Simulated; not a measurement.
# BeCl3 (element-swapped structure): how the settings move a single-point run

Aim: see which settings change the result for BeCl3 (element-swapped structure), by how much, and at what cost.

Program: an electronic-structure code. Level of theory: reference: DFT PBEsol, plane waves, PAW, scalar-relativistic, no spin polarisation. These are calculated values, not measurements.

### 1 The starting structure

It takes space group C2/m (No. 12, monoclinic). Conventional cell: a = 6.409 Å, b = 11.064 Å, c = 5.952 Å, α = 90.00°, β = 110.85°, γ = 90.00°. Around Be (site symmetry 2) lie 6 Cl at 2.46 to 2.48 Å. Around Cl (site symmetry m) lie 2 Be at 2.46 Å. Cl (site symmetry 1) is surrounded by 2 Be at 2.48 Å.

As a file:

```xyz
8
Lattice="3.2045 5.5319 0.0000 3.2045 -5.5319 0.0000 2.1185 0.0000 -5.5621" Properties=species:S:1:pos:R:3 pbc="T T T"
Be    3.2045   -3.6931    0.0000
Be    3.2045    3.6931    0.0000
Cl    3.0035    0.0000   -4.1855
Cl    5.5240    0.0000   -1.3766
Cl    2.0670    1.9649   -1.3700
Cl    6.4606    1.9649   -4.1922
Cl    6.4606   -1.9649   -4.1922
Cl    2.0670   -1.9649   -1.3700
```

### 2 Baseline

The input, input.yaml:

```yaml
crystal:
  lattice:
    - [3.204528, 5.531909, 0.0]
    - [3.204528, -5.531909, 0.0]
    - [2.118521, 0.0, -5.562127]
  atoms:
    - { symbol: Be, position: [0.1662, 0.8338, 0.0] }
    - { symbol: Be, position: [0.8338, 0.1662, 0.0] }
    - { symbol: Cl, position: [0.2199, 0.2199, 0.7525] }
    - { symbol: Cl, position: [0.7801, 0.7801, 0.2475] }
    - { symbol: Cl, position: [0.4187, 0.0635, 0.2463] }
    - { symbol: Cl, position: [0.9365, 0.5813, 0.7537] }
    - { symbol: Cl, position: [0.5813, 0.9365, 0.7537] }
    - { symbol: Cl, position: [0.0635, 0.4187, 0.2463] }
  symmetry: { tolerance: 0.0003 }
kpoints:
  mp_grid: { grid: [4, 4, 3], shift: [0, 0, 0] }
magnetization:
  spin_polarized: false
scf:
  occupations: { method: methfessel_paxton, width: 0.0913 }
hamiltonian:
  pseudopotentials: { kind: paw }
  xc: pbesol
basis:
  ecutwfc: 420
output:
  forces: true
  stress: true
  eigenvalues: true
```

Started as:

```sh
> dft run input.yaml --threads 1 --pin off --max-ram 2560MiB --backend cpu --events-out ev --progress --plain --runs-dir out
```

The log of the run, cut to the lines that bear on the results:

```text
Warning: RAYON_NUM_THREADS=1 ignored (pool sized by the plan → 1); use --threads N
[...]
Pseudopotentials: kind: paw
Pseudopotential: Be, paw, valence charge 2, recommended cutoff 420 eV (normal), Be.paw
Pseudopotential: Cl, paw, valence charge 7, recommended cutoff 420 eV (normal), Cl.paw
Functional definition: PBEsol
[...]
Crystal: 8 atoms, lattice volume = 197.201 Å³
Basis set: ecut = 420 eV, 3855 PW (Γ), exchange–correlation on 90×90×80 points (8 copies of the dense FFT grid, shifted against one another)
Bands: 31, of which v1, the nominal top of the filled ones, is band 23 counted from 1 (22 counted from 0)
Symmetry: 4 space group operations
Space group: C2/m (ITA 12), of the structure as read, at distance tolerance 1.7e-3 Å
k-points: 17 of 48
[...]
SCF iter   1: F=—  HF=-6548.838860 eV  |F-HF|=—  |Δ(HF+E_count)|=         —  Δρ=7.41e-3  dr2=1.03e-1  ethr=1.77e-3  ⟨swp⟩=7.6  Hψ=2690  notcnv=0  defer=21
[...]
SCF iter   9: F=-6548.812341 eV  HF=-6548.812341 eV  |F-HF|=1.03e-8  |Δ(HF+E_count)|=   3.17e-9  S|Δr|=    0.00e0  Δρ=3.75e-6  dr2=2.69e-8  ethr=2.17e-10  ⟨swp⟩=10.2  Hψ=2221  notcnv=0
[...]
SCF converged after 9 iterations
Stability not checked: this state was not tested for a lower state beside it, because cold or Methfessel-Paxton smearing, or corrected tetrahedra, fill the levels in a way that the test cannot read (fill_not_monotonic; see scf.lower_state_search)
Free energy (F): -6548.812341 eV
[...]
E sigma→0 (E₀):  -6548.812153 eV
Entropy (-TS):   -0.000753 eV (-0.094 meV/atom)
Fermi energy:    0.080710 eV
Step filling:    the computed levels leave a gap of 0.0019 eV = 0.0 smearing widths at the electron count; against every level under it full and every level over it empty, smearing changes F+E_penalty+E_count by -1.325 meV and its σ→0 estimate by -1.137 meV
[...]
--- Forces (eV/Å), atoms counted from 1 ---
  atom   1  Be    -0.00000000    -0.11997055     0.00000000
  atom   2  Be     0.00000000     0.11997055    -0.00000000
  atom   3  Cl    -0.57219868    -0.00000000    -1.06611565
  atom   4  Cl     0.57219868     0.00000000     1.06611565
  atom   5  Cl    -0.29930336     0.53915170     1.00697161
  atom   6  Cl     0.29930336     0.53915170    -1.00697161
  atom   7  Cl     0.29930336    -0.53915170    -1.00697161
  atom   8  Cl    -0.29930336    -0.53915170     1.00697161
[...]
--- Stress (GPa, compression-positive) ---
       -9.055786       0.000000      -0.048034
        0.000000      -9.260227      -0.000000
       -0.048033      -0.000000      -8.922354
  P = ⅓ Tr σ = -9.0795 GPa (-90.795 kbar)
--- Band table (eV; the first three rows and the last of 17) ---
[...]
```

Wall time 5.6 s (1 thread of Intel Xeon Platinum 8488C (Sapphire Rapids), shared host); peak memory 0.47 GiB.

### 3 Changed: ecutrho_ratio 9

Edit input.yaml of step 2 so:

```diff
@@ -26,2 +26,3 @@
   ecutwfc: 420
+  ecutrho_ratio: 9
 output:
```

Started as:

```sh
> dft run input.yaml --threads 1 --pin off --max-ram 2560MiB --backend cpu --events-out ev --progress --plain --runs-dir out
```

The log of the run, cut to the lines that bear on the results:

```text
Warning: RAYON_NUM_THREADS=1 ignored (pool sized by the plan → 1); use --threads N
[...]
[... 4 set-up lines as earlier in the session ...]
[...]
Crystal: 8 atoms, lattice volume = 197.201 Å³
Basis set: ecut = 420 eV, 3855 PW (Γ), exchange–correlation on 144×144×120 points (8 copies of the dense FFT grid, shifted against one another)
Bands: 31, of which v1, the nominal top of the filled ones, is band 23 counted from 1 (22 counted from 0)
[... 2 set-up lines as earlier in the session ...]
k-points: 17 of 48
[...]
SCF iter   1: F=—  HF=-6548.838837 eV  |F-HF|=—  |Δ(HF+E_count)|=         —  Δρ=7.41e-3  dr2=1.03e-1  ethr=1.77e-3  ⟨swp⟩=7.6  Hψ=2690  notcnv=0  defer=21
[...]
Fermi energy:    0.080713 eV
Step filling:    the computed levels leave a gap of 0.0019 eV = 0.0 smearing widths at the electron count; against every level under it full and every level over it empty, smearing changes F+E_penalty+E_count by -1.325 meV and its σ→0 estimate by -1.137 meV
[...]
--- Forces (eV/Å), atoms counted from 1 ---
  atom   1  Be    -0.00000000    -0.11996837     0.00000000
  atom   2  Be     0.00000000     0.11996837    -0.00000000
  atom   3  Cl    -0.57219388    -0.00000000    -1.06610766
  atom   4  Cl     0.57219388     0.00000000     1.06610766
  atom   5  Cl    -0.29930041     0.53914613     1.00696431
  atom   6  Cl     0.29930041     0.53914613    -1.00696431
  atom   7  Cl     0.29930041    -0.53914613    -1.00696431
  atom   8  Cl    -0.29930041    -0.53914613     1.00696431
[...]
--- Stress (GPa, compression-positive) ---
       -9.055729       0.000000      -0.048033
        0.000000      -9.260161      -0.000000
       -0.048032      -0.000000      -8.922300
  P = ⅓ Tr σ = -9.0794 GPa (-90.794 kbar)
--- Band table (eV; the first three rows and the last of 17) ---
[...]
```

Run time: 6.7 s. Hardware: 1 thread of Intel Xeon Platinum 8488C (Sapphire Rapids), shared host; peak memory 0.71 GiB.

Changing the numerical grids leaves the energy as it was (0.0 meV/atom).

### 4 Changed: eigensolver.kind davidson, basis.precision f64

Edit input.yaml of step 2 so:

```diff
@@ -21,2 +21,3 @@
   occupations: { method: methfessel_paxton, width: 0.0913 }
+  eigensolver: { kind: davidson }
 hamiltonian:
@@ -26,2 +27,3 @@
   ecutwfc: 420
+  precision: f64
 output:
```

Started as:

```sh
> dft run input.yaml --threads 1 --pin off --max-ram 2560MiB --backend cpu --events-out ev --progress --plain --runs-dir out
```

The log of the run, cut to the lines that bear on the results:

```text
Warning: RAYON_NUM_THREADS=1 ignored (pool sized by the plan → 1); use --threads N
[...]
[... 4 set-up lines as earlier in the session ...]
[...]
Crystal: 8 atoms, lattice volume = 197.201 Å³
Basis set: ecut = 420 eV, 3855 PW (Γ), exchange–correlation on 90×90×80 points (8 copies of the dense FFT grid, shifted against one another)
Bands: 31, of which v1, the nominal top of the filled ones, is band 23 counted from 1 (22 counted from 0)
[... 2 set-up lines as earlier in the session ...]
k-points: 17 of 48
[...]
SCF iter   1: F=—  HF=-6548.838096 eV  |F-HF|=—  |Δ(HF+E_count)|=         —  Δρ=7.44e-3  dr2=1.04e-1  ethr=1.77e-3  ⟨swp⟩=8.2  Hψ=2428  notcnv=0
[...]
Fermi energy:    0.080719 eV
Step filling:    the computed levels leave a gap of 0.0019 eV = 0.0 smearing widths at the electron count; against every level under it full and every level over it empty, smearing changes F+E_penalty+E_count by -1.325 meV and its σ→0 estimate by -1.137 meV
[...]
--- Forces (eV/Å), atoms counted from 1 ---
  atom   1  Be    -0.00000000    -0.11999904     0.00000000
  atom   2  Be     0.00000000     0.11999904    -0.00000000
  atom   3  Cl    -0.57218849    -0.00000000    -1.06610617
  atom   4  Cl     0.57218849     0.00000000     1.06610617
  atom   5  Cl    -0.29930603     0.53915268     1.00696908
  atom   6  Cl     0.29930603     0.53915268    -1.00696908
  atom   7  Cl     0.29930603    -0.53915268    -1.00696908
  atom   8  Cl    -0.29930603    -0.53915268     1.00696908
[...]
--- Stress (GPa, compression-positive) ---
       -9.055724       0.000000      -0.047849
        0.000000      -9.260422      -0.000000
       -0.047850      -0.000000      -8.922272
  P = ⅓ Tr σ = -9.0795 GPa (-90.795 kbar)
--- Band table (eV; the first three rows and the last of 17) ---
[...]
```

Wall time 7 s (1 thread of Intel Xeon Platinum 8488C (Sapphire Rapids), shared host); peak memory 0.48 GiB.

Energy and cycle count are those of the reference, so the change (solver and arithmetic precision) left the result and the number of cycles as they were.

### 5 Changed: symmetry.detect false, chi_scale 0.0, mixing.algorithm anderson, mixing.beta 0.3, tolerance left out

Edit input.yaml of step 2 so:

```diff
@@ -14,3 +14,3 @@
     - { symbol: Cl, position: [0.0635, 0.4187, 0.2463] }
-  symmetry: { tolerance: 0.0003 }
+  symmetry: { detect: false }
 kpoints:
@@ -21,2 +21,4 @@
   occupations: { method: methfessel_paxton, width: 0.0913 }
+  initial_density: { chi_scale: 0.0 }
+  mixing: { algorithm: anderson, beta: 0.3 }
 hamiltonian:
@@ -30 +32,5 @@
   eigenvalues: true
+  write_density: true
+  write_potential: true
+  elf: true
+  volumetric_format: npy
```

Started as:

```sh
> dft run input.yaml --threads 1 --pin off --max-ram 2560MiB --backend cpu --events-out ev --progress --plain --runs-dir out
```

The log of the run, cut to the lines that bear on the results:

```text
Warning: RAYON_NUM_THREADS=1 ignored (pool sized by the plan → 1); use --threads N
[...]
[... 4 set-up lines as earlier in the session ...]
[...]
Crystal: 8 atoms, lattice volume = 197.201 Å³
Basis set: ecut = 420 eV, 3855 PW (Γ), exchange–correlation on 90×90×80 points (8 copies of the dense FFT grid, shifted against one another)
Bands: 31, of which v1, the nominal top of the filled ones, is band 23 counted from 1 (22 counted from 0)
Symmetry: 1 space group operations
k-points: 26 of 48 (time reversal used)
[...]
SCF iter   1: F=—  HF=-6549.160147 eV  |F-HF|=—  |Δ(HF+E_count)|=         —  Δρ=2.17e-2  dr2=1.33e0  ethr=3.10e-3  ⟨swp⟩=8.9  Hψ=4214  notcnv=0  defer=21
[...]
Fermi energy:    0.080774 eV
Step filling:    the computed levels leave a gap of 0.0019 eV = 0.0 smearing widths at the electron count; against every level under it full and every level over it empty, smearing changes F+E_penalty+E_count by -1.324 meV and its σ→0 estimate by -1.136 meV
[...]
--- Forces (eV/Å), atoms counted from 1 ---
  atom   1  Be     0.00000001    -0.11995969    -0.00000003
  atom   2  Be    -0.00000005     0.11995972    -0.00000001
  atom   3  Cl    -0.57219106    -0.00000006    -1.06610221
  atom   4  Cl     0.57219108     0.00000003     1.06610225
  atom   5  Cl    -0.29930955     0.53913731     1.00696903
  atom   6  Cl     0.29930956     0.53913736    -1.00696903
  atom   7  Cl     0.29930957    -0.53913735    -1.00696903
  atom   8  Cl    -0.29930954    -0.53913734     1.00696903
[...]
--- Stress (GPa, compression-positive) ---
       -9.055552      -0.000000      -0.047863
       -0.000000      -9.260080       0.000000
       -0.047864       0.000000      -8.922182
  P = ⅓ Tr σ = -9.0793 GPa (-90.793 kbar)
--- Band table (eV; the first three rows and the last of 26) ---
[...]
```

Run time: 16 s. Hardware: 1 thread of Intel Xeon Platinum 8488C (Sapphire Rapids), shared host; peak memory 0.44 GiB.

The changed use of symmetry, start and mixing doesn't alter the result here (within 0.5 meV/atom).

### 6 Changing settings: preconditioner local_kerker, eigensolver.kind davidson, ecutrho_ratio 8

Edit input.yaml of step 2 so:

```diff
@@ -21,2 +21,4 @@
   occupations: { method: methfessel_paxton, width: 0.0913 }
+  mixing: { preconditioner: local_kerker }
+  eigensolver: { kind: davidson }
 hamiltonian:
@@ -26,2 +28,3 @@
   ecutwfc: 420
+  ecutrho_ratio: 8
 output:
```

Started as:

```sh
> dft run input.yaml --threads 1 --pin off --max-ram 2560MiB --backend cpu --events-out ev --progress --plain --runs-dir out
```

The log of the run, cut to the lines that bear on the results:

```text
Warning: RAYON_NUM_THREADS=1 ignored (pool sized by the plan → 1); use --threads N
[...]
[... 4 set-up lines as earlier in the session ...]
[...]
Crystal: 8 atoms, lattice volume = 197.201 Å³
Basis set: ecut = 420 eV, 3855 PW (Γ), exchange–correlation on 128×128×120 points (8 copies of the dense FFT grid, shifted against one another)
Bands: 31, of which v1, the nominal top of the filled ones, is band 23 counted from 1 (22 counted from 0)
[... 2 set-up lines as earlier in the session ...]
k-points: 17 of 48
[...]
SCF iter   1: F=—  HF=-6548.838070 eV  |F-HF|=—  |Δ(HF+E_count)|=         —  Δρ=7.44e-3  dr2=1.04e-1  ethr=1.77e-3  ⟨swp⟩=8.2  Hψ=2428  notcnv=0
[...]
Fermi energy:    0.080748 eV
Step filling:    the computed levels leave a gap of 0.0019 eV = 0.0 smearing widths at the electron count; against every level under it full and every level over it empty, smearing changes F+E_penalty+E_count by -1.324 meV and its σ→0 estimate by -1.136 meV
[...]
--- Forces (eV/Å), atoms counted from 1 ---
  atom   1  Be    -0.00000000    -0.11994666     0.00000000
  atom   2  Be     0.00000000     0.11994666    -0.00000000
  atom   3  Cl    -0.57220260    -0.00000000    -1.06611529
  atom   4  Cl     0.57220260     0.00000000     1.06611529
  atom   5  Cl    -0.29931412     0.53914690     1.00696373
  atom   6  Cl     0.29931412     0.53914690    -1.00696373
  atom   7  Cl     0.29931412    -0.53914690    -1.00696373
  atom   8  Cl    -0.29931412    -0.53914690     1.00696373
[...]
--- Stress (GPa, compression-positive) ---
       -9.055592       0.000000      -0.047927
        0.000000      -9.260032      -0.000000
       -0.047926      -0.000000      -8.922156
  P = ⅓ Tr σ = -9.0793 GPa (-90.793 kbar)
--- Band table (eV; the first three rows and the last of 17) ---
[...]
```

Wall time 9 s (1 thread of Intel Xeon Platinum 8488C (Sapphire Rapids), shared host); peak memory 0.62 GiB.

Changing the mixing, solver and numerical grids hardly moves the energy: 0.0 meV/atom. Cost: 8 SCF cycles against 9, 9 s against 5.6 s.

### 7 Side by side

| run | ending | energy change | pressure (GPa) | gap (eV) | force (eV/Å) | cycles | time |
| --- | --- | --- | --- | --- | --- | --- | --- |
| reference | converged | 0 | -9.1 | 0.00 | 1.21 | 9 | 5.6 s |
| 1: ecutrho_ratio 9 | converged | 0.0 meV/atom | -9.1 | 0.00 | 1.21 | 9 | 6.7 s |
| 2: eigensolver.kind davidson, basis.precision f64 | converged | 0.0 meV/atom | -9.1 | 0.00 | 1.21 | 9 | 7 s |
| 3: symmetry.detect false, chi_scale 0.0, mixing.algorithm anderson, mixing.beta 0.3, tolerance left out | converged | 0.0 meV/atom | -9.1 | 0.00 | 1.21 | 12 | 16 s |
| 4: preconditioner local_kerker, eigensolver.kind davidson, ecutrho_ratio 8 | converged | 0.0 meV/atom | -9.1 | 0.00 | 1.21 | 8 | 9 s |

Times don't compare one to one where runs were asked for different outputs or read a saved state (see the inputs); cycles may leave out searches for a lower state.

Residual by cycle in the longest SCF loop of each run; runs are numbered as in the table. The quantity is the density residual dr2, in eV.

| cycle | reference | run 1 | run 2 | run 3 | run 4 |
| --- | --- | --- | --- | --- | --- |
| 1 | 0.103 | 0.103 | 0.104 | 1.33 | 0.104 |
| 2 | 0.0441 | 0.0439 | 0.0423 | 0.515 | 0.0276 |
| 3 | 0.00239 | 0.00241 | 0.0021 | 0.0277 | 0.0204 |
| 4 | 2.3e-4 | 2.4e-4 | 2.5e-4 | 0.00787 | 2.3e-4 |
| 5 | 2.4e-5 | 2.4e-5 | 2.1e-5 | 0.00443 | 3.2e-5 |
| 6 | 1.0e-5 | 1.0e-5 | 9.7e-6 | 0.00112 | 3.5e-6 |
| 7 | 2.9e-6 | 2.9e-6 | 3.5e-6 | 2.3e-4 | 1.3e-7 |
| 8 | 4.0e-7 | 3.9e-7 | 3.9e-7 | 6.5e-5 | 1.8e-8 |
| 9 | 2.7e-8 | 2.6e-8 | 3.7e-8 | 2.2e-5 | - |
| 10 | - | - | - | 8.4e-7 | - |
| 11 | - | - | - | 2.5e-7 | - |
| 12 | - | - | - | 2.6e-8 | - |

Of the converged runs whose energies compare with the reference's, none moves it noticeably.

Caveats on the reference run: its mesh is coarse for a cell with so small a gap or none; the structure is made up and not relaxed.
